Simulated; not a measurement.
I need a polarisability from point charges of CH₆AlFSi, SMILES F[SiH2][CH2][AlH2]. Use the program's Python interface. Level of theory (for the species named): B3LYP, def2-SVPD basis, multiplicity 1.

Contents of `ch6alfsi.xyz`:
```text
10

F    -2.01970   -1.34660   -1.49090
Si   -1.12150   -0.05610   -0.88630
C     0.15580   -0.76580    0.22710
Al    1.38960    0.71440    0.96630
H    -0.47000    0.65640   -2.01300
H    -1.96700    0.89340   -0.12820
H    -0.27310   -1.30560    1.08160
H     0.86460   -1.45410   -0.33900
H     1.39610    0.95990    2.58870
H     2.12840    1.65310   -0.00320
```

Script `field_ch6alfsi.py`:
```python
# -*- coding: utf-8 -*-
'''Dipole of CH6AlFSi in the field of point charges.'''

import warnings

import dft as az
import numpy as np

warnings.simplefilter('ignore', az.DeckWarning)

system = az.Crystal.molecule_from_extxyz('ch6alfsi.xyz')

calculation = system.calculation().basis(gaussian='def2-SVPD').functional('B3LYP').forces()
# charges +q and -q at -R and +R make a nearly even field 2 k q / R^2 at the centre
centre = np.mean([site.position_ang for site in system.cartesian_sites], axis=0)
field = 2 * 14.399645 * 2.0 / 25.0 ** 2


def dipole(axis, sign):
    arm = 25.0 * np.eye(3)[axis]
    pair = [{'charge': sign * 2.0, 'position_ang': (centre - arm).tolist()}, {'charge': -sign * 2.0, 'position_ang': (centre + arm).tolist()}]
    deck = calculation.input().set(az.key.basis.gaussian.point_charges, pair)
    return np.array(az.Session.from_dict(deck).plan().execute().report['charge_distribution']['dipole_moment_e_ang'])


print(f'field {field:.4f} V/A')
alpha = np.array([(dipole(axis, 1) - dipole(axis, -1)) / (2 * field) * 14.399645 for axis in range(3)])
print('polarisability tensor (A^3)')
print(np.array2string(alpha, precision=3, suppress_small=True))
print(f'mean {np.trace(alpha) / 3:.3f} A^3 = {np.trace(alpha) / 3 / 0.14818471:.2f} bohr^3')
```

```console
$ python field_ch6alfsi.py
field 0.0922 V/A
polarisability tensor (A^3)
[[10.526  0.784  1.151]
 [ 0.781  9.653  0.376]
 [ 1.161  0.381 10.539]]
mean 10.239 A^3 = 69.10 bohr^3
```

Notes:
- The geometry is a force-field or estimated start, not a minimum of this method, and the basis set is short of its limit. The field of two point charges is only nearly even.
- b3lyp holds the VWN-RPA fit, as in Gaussian; the form of ORCA and Turbomole is b3lyp5.
- Wall time of the script: 39 s on 1 thread of AMD EPYC 7R43 64-Core Processor (Zen 3), on a shared host, peak memory 0.38 GiB.

(A comment or docstring line of the script was reworded after the run, the code is as it ran; lines on the test bed's own set-up are left out of the output.)
